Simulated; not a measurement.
CH3AlClFO, SMILES [OH][Al]([F])[CH2]Cl, energies of removing a hydrogen

Computed with an electronic-structure code, Python API.

The script, `bde_ch3alclfo.py`:
```python
"""X-H bond energies of CH3AlClFO without relaxation."""

import dft
from ase import Atoms


def energy(molecule, charge=0, unpaired=0):
    calc = (
        molecule.calculation()
        .basis(gaussian="def2-TZVP")
        .functional("r2scan")
    )
    if charge:
        calc = calc.charge(charge)
    if unpaired:
        calc = calc.spin("collinear", total=unpaired)
    report = calc.run(threads=1, backend="cpu").report
    if report["published_state_doubts"]:
        print("  doubts:", report["published_state_doubts"])
    return report["free_energy_ev"]

def without(molecule, index):
    rest = dft.Crystal.molecule()
    for i, site in enumerate(molecule.cartesian_sites):
        if i != index:
            rest = rest.atom(site.symbol, site.position_ang)
    return rest

atoms = Atoms(["O", "Al", "F", "C", "Cl", "H", "H", "H"], positions=[
    [-0.3861, 1.449, 1.5164],
    [0.2908, -0.0335, 0.7903],
    [1.2291, -1.1371, 1.8159],
    [0.0873, -0.4498, -1.1357],
    [0.6828, 0.8406, -2.1514],
    [-1.3299, 1.23, 1.8208],
    [0.5528, -1.411, -1.3731],
    [-1.0346, -0.5453, -1.3391],
])
ch3alclfo = dft.Crystal.molecule_from_ase(atoms)

whole = energy(ch3alclfo, 0)
hydrogen = energy(dft.Crystal.molecule().atom("H", (0, 0, 0)), 0, 1)
print(f"E(molecule) = {whole:.5f} eV, E(H) = {hydrogen:.5f} eV")
for index in [5, 7]:
    radical = energy(without(ch3alclfo, index), 0, 1)
    print(f"H{index}: homolysis {(radical + hydrogen - whole):.3f} eV")
    anion = energy(without(ch3alclfo, index), -1)
    print(f"H{index}: loss of a proton {(anion - whole):.3f} eV")
```

```console
$ python bde_ch3alclfo.py
E(molecule) = -24971.44814 eV, E(H) = -13.60370 eV
H5: homolysis 5.064 eV
H5: loss of a proton 15.912 eV
H7: homolysis 4.248 eV
H7: loss of a proton 16.613 eV
```

What to keep in mind:
- Total energies depend on the basis set; only differences at equal settings carry meaning.
- The geometry is a force-field or estimated start, not a minimum of this method, and the basis set is short of its limit. All parts are taken at fixed geometry, without zero-point energy.
- Anions want diffuse functions, which this basis lacks.
- Run time: 110 s on 1 thread of Arm Neoverse V1 (shared host), peak memory 0.51 GiB.
